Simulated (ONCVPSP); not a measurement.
# An ONCV potential for Mg, from input to tests

Do these settings give a usable potential? It is generated, then checked for transferability, scattering, ghosts and hardness.

The numbers are computed with ONCVPSP 4.0.1 (PBE, scalar-relativistic, spin-unpolarised reference atom).

## 1. Starting point

Typed settings, in words:

```json
{
  "element": "magnesium (Mg, Z = 12)",
  "type": "optimised norm-conserving Vanderbilt (ONCV)",
  "frozen core": "[He]",
  "valence charge": "10",
  "reference configuration": "2s2 2p6 3s2",
  "partial waves": "2s+3s: rc 1.40 bohr, ncon 4, nbas 8, qcut 8.6 1/bohr, 2 projectors; 2p: rc 1.15 bohr, ncon 3, nbas 6, qcut 13.2 1/bohr, 2 projectors, debl 1.4 Ha; d scattering state at 0.33 Ha: rc 1.15 bohr, ncon 5, nbas 8, qcut 8.4 1/bohr, 3 projectors, debl 2.2 Ha",
  "local potential": "polynomial inside 1.05 bohr (lpopt 5, dvloc0 -1 Ha)",
  "core correction": "not asked for"
}
```

The outer shells as boxes (Hund's rule for the drawing; the calculation is spin-unpolarised):

```
[He] core
2s [↑↓]
2p [↑↓][↑↓][↑↓]
3s [↑↓]
```

An earlier all-electron run gives the scale for the radii.

All-electron outer shells of the reference configuration (PBE, scalar-relativistic, ld1.x):

```tsv
shell	level (eV)	outermost node (bohr)	outermost maximum (bohr)
1s	-1259.65	–	0.09
2s	-79.85	0.18	0.54
2p	-46.61	–	0.48
3s	-4.70	0.90	2.56
3p	-1.33	0.96	3.46
```

## 2. The generation run

Mg.dat reads:

```
# ATOM AND REFERENCE CONFIGURATION
# atsym  z   nc   nv     iexc    psfile
  Mg 12.00    1    3        4      upf
#
#   n    l    f
    1    0    2.00
    2    0    2.00
    2    1    6.00
    3    0    2.00
#
# PSEUDOPOTENTIAL AND OPTIMIZATION
# lmax
    2
#
#   l,   rc,      ep,       ncon, nbas, qcut
    0    1.40    0.00    4    8    8.60
    1    1.15    0.00    3    6   13.20
    2    1.15    0.33    5    8    8.40
#
# LOCAL POTENTIAL
# lloc, lpopt,  rc(5),   dvloc0
    4    5    1.05   -1.00
#
# VANDERBILT-KLEINMAN-BYLANDER PROJECTORs
# l, nproj, debl
    0    2    0.60
    1    2    1.40
    2    3    2.20
#
# MODEL CORE CHARGE
# icmod, fcfact, rcfact
    0    0.00    0.00
#
# LOG DERIVATIVE ANALYSIS
# epsh1, epsh2, depsh
   -4.00    5.00    0.02
#
# OUTPUT GRID
# rlmax, drl
    6.00    0.01
#
# TEST CONFIGURATIONS
# ncnf
    4
# nvcnf
#   n    l    f
    3
    2    0    2.00
    2    1    6.00
    3    0    1.00
#
    3
    2    0    2.00
    2    1    6.00
    3    0    0.00
#
    3
    2    0    2.00
    2    1    6.00
    3    0    1.50
#
    4
    2    0    2.00
    2    1    6.00
    3    0    1.00
    3    1    1.00
#
```

Launch:

```console
$ oncvpsp.x < Mg.dat > Mg.out
```

Output in Mg.out (without the consistency checks and plot data):

```text
ONCVPSP  (Optimized Norm-Conservinng Vanderbilt PSeudopotential)
scalar-relativistic version 4.0.1

#   n    l    f        energy (Ha)
    1    0    2.00    -4.6291303E+01
    2    0    2.00    -2.9342667E+00
    2    1    6.00    -1.7130252E+00
    3    0    2.00    -1.7292380E-01

Reference configufation results
  iterations    25
  all-electron total energy (Ha)   -2.00279817D+02

Begin loop to  construct optimized pseudo wave functions
and semi-local pseudopoentials for all angular momenta

Calculating optimized projector #   1

 for l=   0

    Fraction of norm inside rc  0.970422
    Optimizing pswf for qcut=   8.61 a_B^-1,  ecut=  37.05 Ha
    Residual kinetic energy error=  1.28D-07 Ha

    Energy error per electron        Cutoff
         Ha          eV             Ha
         0.01000     0.27211       16.17
         0.00100     0.02721       21.99
         0.00010     0.00272       26.89
         0.00001     0.00027       30.94

Calculating optimized projector #   2

 for l=   0

    Fraction of norm inside rc  0.044061
    Optimizing pswf for qcut=   8.61 a_B^-1,  ecut=  37.05 Ha
    Residual kinetic energy error=  2.08D-07 Ha

    Energy error per electron        Cutoff
         Ha          eV             Ha
         0.01000     0.27211        9.59
         0.00100     0.02721       15.14
         0.00010     0.00272       20.72
         0.00001     0.00027       25.88

WARNING wellstate: negative energy specified for n= 3 l=  1
WARNING scattering state with energy  0.25000000
WARNING will be used for the first projector

   Wellstate for l =  1  n =  3
     eigenvalue =   0.2500
     asymptotic potential =   0.7500
     half-point radius =  3.2761

Calculating optimized projector #   1

 for l=   1

    Fraction of norm inside rc  0.892368
    Optimizing pswf for qcut=  13.21 a_B^-1,  ecut=  87.23 Ha
    Residual kinetic energy error=  3.85D-07 Ha

    Energy error per electron        Cutoff
         Ha          eV             Ha
         0.01000     0.27211       50.81
         0.00100     0.02721       62.33
         0.00010     0.00272       71.43
         0.00001     0.00027       78.71

Calculating optimized projector #   2

 for l=   1

    Fraction of norm inside rc  0.050824
    Optimizing pswf for qcut=  13.21 a_B^-1,  ecut=  87.23 Ha
    Residual kinetic energy error=  1.93D-07 Ha

    Energy error per electron        Cutoff
         Ha          eV             Ha
         0.01000     0.27211       41.16
         0.00100     0.02721       55.41
         0.00010     0.00272       66.86
         0.00001     0.00027       75.44

   Wellstate for l =  2  n =  3
     eigenvalue =   0.3300
     asymptotic potential =   0.8300
     half-point radius =  5.1367

   Wellstate for l =  2  n =  4
     eigenvalue =   2.5300
     asymptotic potential =   3.0300
     half-point radius =  2.7024

   Wellstate for l =  2  n =  5
     eigenvalue =   4.7300
     asymptotic potential =   5.2300
     half-point radius =  2.7291

Calculating optimized projector #   1

 for l=   2

    Fraction of norm inside rc  0.010086
    Optimizing pswf for qcut=   8.38 a_B^-1,  ecut=  35.13 Ha
    Residual kinetic energy error=  2.12D-05 Ha

    Energy error per electron        Cutoff
         Ha          eV             Ha
         0.01000     0.27211        4.26
         0.00100     0.02721       13.75
         0.00010     0.00272       27.19
         0.00001     0.00027       40.91

Calculating optimized projector #   2

 for l=   2

    Fraction of norm inside rc  0.135293
    Optimizing pswf for qcut=   8.38 a_B^-1,  ecut=  35.13 Ha
    Residual kinetic energy error=  9.65D-04 Ha

    Energy error per electron        Cutoff
         Ha          eV             Ha
         0.01000     0.27211       22.07
         0.00100     0.02721       34.91
         0.00010     0.00272       48.37
         0.00001     0.00027      114.82

Calculating optimized projector #   3

 for l=   2

    Fraction of norm inside rc  0.117934
    Optimizing pswf for qcut=   8.38 a_B^-1,  ecut=  35.13 Ha
    Residual kinetic energy error=  3.10D-03 Ha

    Energy error per electron        Cutoff
         Ha          eV             Ha
         0.01000     0.27211       28.01
         0.00100     0.02721       41.29
         0.00010     0.00272       73.57
         0.00001     0.00027      156.07

Construct Vanderbilt / Kleinmman-Bylander projectors

B matrix Hermiticity error, ll=   0
   1   2    1.4861E-04

  Orthonormal projector coefficients  1.8031E+00 -1.2019E-01

B matrix Hermiticity error, ll=   1
   1   2    1.3651E-04

  Orthonormal projector coefficients -1.0656E+01 -2.5290E+00

B matrix Hermiticity error, ll=   2
   1   2    1.5353E-05
   1   3   -3.6785E-05
   2   3    8.9322E-05

  Orthonormal projector coefficients -1.3367E+02 -6.6352E+00 -1.6633E+00

Pseudoatom total energy  -62.237158

Diagnostic tests using Vanderbilt-Kleinman-Bylander pseudopotentials
  1 or more projectors used as specified by nproj input data

   l    rcore       rmatch      e in        delta e   norm test  slope test

   0   1.4062714   1.4489689  -2.9342667   0.0000009   1.0001716   1.0001535
   0   1.4062714   1.4489689  -0.1729238   0.0000014   1.0000140   1.0000136

   1   1.1543454   1.1893939  -1.7130252  -0.0000088   1.0001037   1.0001153
   1   1.1543454   1.1893939   0.2500000  -0.0000030   1.0002040   1.0002040

   2   1.1543454   1.1893939   0.3300000   0.0000462   1.0000684   1.0000684
   2   1.1543454   1.1893939   2.5300000   0.0000764   1.0001228   1.0001228
   2   1.1543454   1.1893939   4.7300000   0.0000498   1.0002355   1.0002355

 Testing for bound ghosts
   n   l    E NL Schr. Eq   E Basis Diag.   E Cutoff

   1   0       -2.934266       -2.934265    133.57
   2   0       -0.172922       -0.046414    133.57

   2   1       -1.713034       -1.712775    116.38

       2                       -9.578447    330.07  WARNING - GHOST(-)

 Testing for highly-localized positive-energy ghosts
       l    <radius>/rc     E Basis Diag.   E Cutoff

Test configuration 0

   n   l     f        eae           eps        diff
   1   0  2.0000  -46.29130288
   2   0  2.0000   -2.93426666   -2.93426576    8.98D-07
   2   1  6.0000   -1.71302518   -1.71303393   -8.75D-06
   3   0  2.0000   -0.17292380   -0.17292241    1.38D-06

    Total energies and differences
      AE_ref= -2.00279817D+02  AE_tst= -2.00279817D+02  dif=  0.00D+00
      PS_ref= -6.22371579D+01  PS_tst= -6.22371579D+01  dif=  7.82D-14
      PSP excitation error= -7.82D-14

Test configuration 1

   n   l     f        eae           eps        diff
   1   0  2.0000  -46.63013699
   2   0  2.0000   -3.26756754   -3.26799675   -4.29D-04
   2   1  6.0000   -2.04605563   -2.04623302   -1.77D-04
   3   0  1.0000   -0.41813532   -0.41814789   -1.26D-05

    Total energies and differences
      AE_ref= -2.00279817D+02  AE_tst= -1.99987287D+02  dif=  2.93D-01
      PS_ref= -6.22371579D+01  PS_tst= -6.19446182D+01  dif=  2.93D-01
      PSP excitation error= -9.95D-06

Test configuration 2

   n   l     f        eae           eps        diff
   1   0  2.0000  -47.04686345
   2   0  2.0000   -3.67376858   -3.67506993   -1.30D-03
   2   1  6.0000   -2.45137639   -2.45207096   -6.95D-04

    Total energies and differences
      AE_ref= -2.00279817D+02  AE_tst= -1.99435128D+02  dif=  8.45D-01
      PS_ref= -6.22371579D+01  PS_tst= -6.13924137D+01  dif=  8.45D-01
      PSP excitation error= -5.56D-05

Test configuration 3

   n   l     f        eae           eps        diff
   1   0  2.0000  -46.45005748
   2   0  2.0000   -3.09087706   -3.09104161   -1.65D-04
   2   1  6.0000   -1.86953323   -1.86960230   -6.91D-05
   3   0  1.5000   -0.29104377   -0.29104586   -2.09D-06

    Total energies and differences
      AE_ref= -2.00279817D+02  AE_tst= -2.00164272D+02  dif=  1.16D-01
      PS_ref= -6.22371579D+01  PS_tst= -6.21216108D+01  dif=  1.16D-01
      PSP excitation error= -2.78D-06

Test configuration 4

   n   l     f        eae           eps        diff
   1   0  2.0000  -46.36912626
   2   0  2.0000   -3.01051320   -3.01091394   -4.01D-04
   2   1  6.0000   -1.78881336   -1.78936302   -5.50D-04
   3   0  1.0000   -0.20841368   -0.20841460   -9.21D-07
   3   1  1.0000   -0.07609841   -0.07610148   -3.07D-06

    Total energies and differences
      AE_ref= -2.00279817D+02  AE_tst= -2.00151513D+02  dif=  1.28D-01
      PS_ref= -6.22371579D+01  PS_tst= -6.21088521D+01  dif=  1.28D-01
      PSP excitation error= -2.01D-06
```

It took 3 s on 1 thread, shared host.

The projector energies used in the p channel were -1.713, 0.250 Ha; the program set a typed value aside.

Partial waves on a coarse radial grid (AE all-electron, PS pseudo):

```tsv
r (bohr)	2s AE	2s PS	2p AE	2p PS
0.070	-0.5592	0.2450	0.1741	0.0629
0.140	-0.2654	0.4775	0.4752	0.2367
0.210	0.2103	0.6865	0.7477	0.4820
0.280	0.6334	0.8627	0.9481	0.7468
0.350	0.9398	1.0001	1.0746	0.9808
0.420	1.1279	1.0955	1.1374	1.1478
0.490	1.2183	1.1489	1.1511	1.2325
0.560	1.2370	1.1638	1.1302	1.2407
0.630	1.2057	1.1448	1.0856	1.1905
0.700	1.1426	1.0989	1.0263	1.1062
0.770	1.0609	1.0329	0.9586	1.0090
0.840	0.9700	0.9540	0.8871	0.9131
0.910	0.8764	0.8683	0.8149	0.8254
0.980	0.7844	0.7808	0.7443	0.7472
1.050	0.6968	0.6954	0.6765	0.6768
1.120	0.6153	0.6148	0.6125	0.6124
1.190	0.5405	0.5403	0.5527	0.5527
1.260	0.4728	0.4727	0.4975	0.4974
1.330	0.4121	0.4121	0.4467	0.4466
1.400	0.3581	0.3581	0.4003	0.4002
1.470	0.3104	0.3104	0.3581	0.3580
1.540	0.2684	0.2683	0.3198	0.3198
1.610	0.2316	0.2316	0.2853	0.2852
1.680	0.1995	0.1994	0.2541	0.2541
1.750	0.1716	0.1715	0.2262	0.2262
1.820	0.1474	0.1474	0.2012	0.2012
```

## 3. The configuration tests of the same run

The tests as a table, with energies relative to 2s2 2p6 3s2.

| valence configuration | charge | ΔE all-electron (eV) | error AE − PS (meV) |
| --- | --- | --- | --- |
| 2s2 2p6 3s1 | +1 | 7.960 | -0.3 |
| 2s2 2p6 3s0 | +2 | 22.985 | -1.5 |
| 2s2 2p6 3s1.5 | +0.5 | 3.144 | -0.1 |
| 2s2 2p6 3s1 3p1 | 0 | 3.491 | -0.1 |

## 4. Scattering by logarithmic derivatives

Taken from the files of the generation run. The phase is arctan(r·R′/R) of the radial function R, unwrapped, with energies in Ha. A pole is an energy at which the radial function vanishes at the test radius. The pseudo phase is shifted by a multiple of π to meet the all-electron one at the reference energy. Levels narrower than the energy grid can be missing from the poles. The last column is the largest difference on the grid between −0.5 and +0.5 Ha.

| channel | radius (bohr) | reference (Ha) | poles AE | poles PS | window around the reference with phases within 0.05 rad (Ha) | largest difference near zero (rad) |
| --- | --- | --- | --- | --- | --- | --- |
| s | 1.42 | -0.17 | -2.67 | -2.67 | the whole range | 0.000 |
| p | 1.17 | -1.71 | -0.98 | -0.98 | the whole range | 0.000 |
| d | 1.17 | 0.33 | none | none | the whole range | 0.000 |

Phases (rad) along the scan:

```tsv
E (Ha)	d AE	d PS	s AE	s PS
-3.98	1.207	1.207	0.995	0.994
-3.50	1.183	1.183	0.527	0.527
-3.02	1.155	1.155	-1.169	-1.169
-2.54	1.121	1.121	-1.639	-1.639
-2.06	1.079	1.079	-1.793	-1.793
-1.58	1.027	1.027	-1.897	-1.898
-1.10	0.959	0.959	-2.002	-2.002
-0.62	0.869	0.869	-2.134	-2.134
-0.14	0.746	0.746	-2.328	-2.328
0.34	0.571	0.571	-2.643	-2.643
0.82	0.323	0.323	-3.130	-3.130
1.30	-0.003	-0.003	-3.652	-3.653
1.78	-0.364	-0.364	-4.015	-4.017
2.26	-0.680	-0.680	-4.232	-4.234
2.74	-0.916	-0.916	-4.366	-4.369
3.22	-1.083	-1.083	-4.456	-4.459
3.70	-1.203	-1.203	-4.521	-4.524
4.18	-1.292	-1.292	-4.570	-4.574
4.66	-1.361	-1.361	-4.610	-4.614
```

## 5. Plane-wave cutoff and ghosts

Read off the output, the cutoffs (Ha) at which the residual kinetic energy of the hardest occupied pseudo-wave falls to 1 and 0.1 mHa per electron: 62 Ha and 71 Ha.

The program's own ghost test: GHOST(-) flagged for d at -260.6 eV; no localised positive-energy state flagged.

Cutoff (Ha) at which the first wave of each channel reaches a given error (Ha per electron):

```tsv
error	s	p	d
1.0e-02	16.2	50.8	4.3
3.2e-03	19.2	57.0	8.3
1.0e-03	22.0	62.3	13.8
3.2e-04	24.6	67.2	20.7
1.0e-04	26.9	71.4	27.2
3.2e-05	29.1	75.0	33.1
1.0e-05	30.9	78.7	40.9
```

## 6. Summary of results

| quantity | value |
| --- | --- |
| cutoffs for 1 and 0.1 mHa per electron, occupied waves | 62 Ha and 71 Ha |
| bound ghosts | d at -260.64 eV |
| GHOST(+) flags | none at low energy |
| largest test error (AE − PS) | -1.5 meV, for 2s2 2p6 3s0 |
| largest phase difference near zero energy, channels read | 0.000 rad |
| projector energies reset by the program | p: -1.713, 0.250 Ha |

It has a bound ghost (d), a state that the atom doesn't have, and that rules the file out. By total energies transferability is very good: the largest error is 1.5 meV on 23.0 eV, for 2s2 2p6 3s0. Atomic tests can pass in spite of a ghost, since they solve only for the levels asked. The potential is hard: the looser tolerance needs 62 Ha. At the looser tolerance the 2p wave is the slowest; 2s needs 22 Ha. Near zero energy the phases of the channels with partial waves agree within 0.001 rad. All of this concerns the isolated atom, not yet a solid.
